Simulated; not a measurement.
# C2H9NSi: the cost of one run

Method: PBE0-D4/def2-TZVP structures, single points in def2-TZVPP, no counterpoise correction; program: unnamed code, Gaussian basis.

Levels: SPW92, PBE-D4, BLYP-D4, r2SCAN-D4, B97M-V, PBE0-D4, B3LYP-D4, r2SCAN0-D4, BHLYP-D4, CAM-B3LYP-D4, wB97X-V, wB97M-V, B2PLYP, PBE-QIDH, RPA on PBE, Hartree-Fock, MP2, CCSD, CCSD(T).

Cores are frozen in the correlated methods. B3LYP uses VWN-RPA correlation. B2PLYP carries no dispersion term here.

94 further runs of the same task are left out: 94 set aside as unsound or not needed.

## (1) The starting structure

The complex: 18 atoms, charge 0, spin multiplicity 1.

Atoms are counted from 1 here; the program's logs count them from 0.

Bond lengths: Si1–C3 1.866 Å, Si1–C4 1.866 Å, Si1–H5 1.500 Å, Si1–N7 1.731 Å, C2–H6 1.091 Å, C2–H8 1.090 Å, C2–H9 1.091 Å, C2–H10 1.090 Å, C3–H11 1.093 Å, C3–H12 1.094 Å, C3–H13 1.093 Å, C4–H14 1.093 Å, C4–H15 1.093 Å, C4–H16 1.093 Å, N7–H17 1.008 Å, N7–H18 1.008 Å. Angles: C3–Si1–C4 112.6°, C3–Si1–H5 107.6°, C3–Si1–N7 107.7°, C4–Si1–H5 107.7°, C4–Si1–N7 107.7°, H5–Si1–N7 113.6°, H6–C2–H8 109.7°, H6–C2–H9 109.7°, H6–C2–H10 109.7°, H8–C2–H9 109.2°, H8–C2–H10 109.3°, H9–C2–H10 109.2°, Si1–C3–H11 110.7°, Si1–C3–H12 111.2°, Si1–C3–H13 110.9°, H11–C3–H12 107.4°, H11–C3–H13 108.4°, H12–C3–H13 108.1° and more.

Coordinates:

```csv
atom,x (Å),y (Å),z (Å)
Si1,-0.04672,1.48673,-0.00818
C2,0.45224,-2.71372,0.09453
C3,-0.46440,0.84306,-1.70905
C4,-1.22299,0.86933,1.30211
H5,-0.15514,2.98181,-0.04895
H6,0.90609,-1.73206,0.23507
N7,1.53695,0.91808,0.39609
H8,0.90955,-3.21072,-0.76127
H9,-0.61770,-2.60247,-0.08505
H10,0.60462,-3.32108,0.98694
H11,-1.45481,1.18646,-2.01907
H12,0.25356,1.19905,-2.45306
H13,-0.45676,-0.24940,-1.72578
H14,-0.94430,1.24384,2.29094
H15,-2.24147,1.20977,1.09800
H16,-1.22530,-0.22259,1.34122
H17,1.88134,1.06361,1.33270
H18,2.28506,1.05039,-0.26709
```

Its parts: C₂H₉NSi holds atoms 1, 3, 4, 5, 7, 11, 12, 13, 14, 15, 16, 17, 18; CH₄ holds atoms 2, 6, 8, 9, 10. Each part counts its atoms afresh in its own runs.

## (2) Relaxing C₂H₉NSi alone

Contents of relax-a/in.yaml:

```yaml
crystal:
  periodic: [false, false, false]
  atoms:
    - {symbol: Si, position_ang: [-0.046718, 1.486728, -0.008184]}
    - {symbol: C, position_ang: [-0.464404, 0.843065, -1.709051]}
    - {symbol: C, position_ang: [-1.222988, 0.869329, 1.302108]}
    - {symbol: H, position_ang: [-0.155143, 2.981811, -0.048952]}
    - {symbol: N, position_ang: [1.536945, 0.918081, 0.396095]}
    - {symbol: H, position_ang: [-1.454815, 1.186459, -2.019073]}
    - {symbol: H, position_ang: [0.253565, 1.199053, -2.453064]}
    - {symbol: H, position_ang: [-0.456758, -0.249397, -1.725778]}
    - {symbol: H, position_ang: [-0.944299, 1.243843, 2.290945]}
    - {symbol: H, position_ang: [-2.241473, 1.209768, 1.097997]}
    - {symbol: H, position_ang: [-1.225300, -0.222592, 1.341220]}
    - {symbol: H, position_ang: [1.881336, 1.063612, 1.332697]}
    - {symbol: H, position_ang: [2.285059, 1.050390, -0.267088]}
basis:
  gaussian: {orbitals: def2-TZVP}
hamiltonian: {xc: pbe0, dispersion: d4}
relax: {f_tol: 0.005, max_steps: 200}
```

Run with:

```bash
> dft run in.yaml --threads 4 --pin off --events-out ev --progress --plain --max-ram 46080MiB --backend cuda --devices 0, --max-vram 37GiB
```

**Question.** How long does this run take on 1 × a share of an NVIDIA H100 with 4 threads of AMD EPYC 7R13, shared host?

About 4 s.
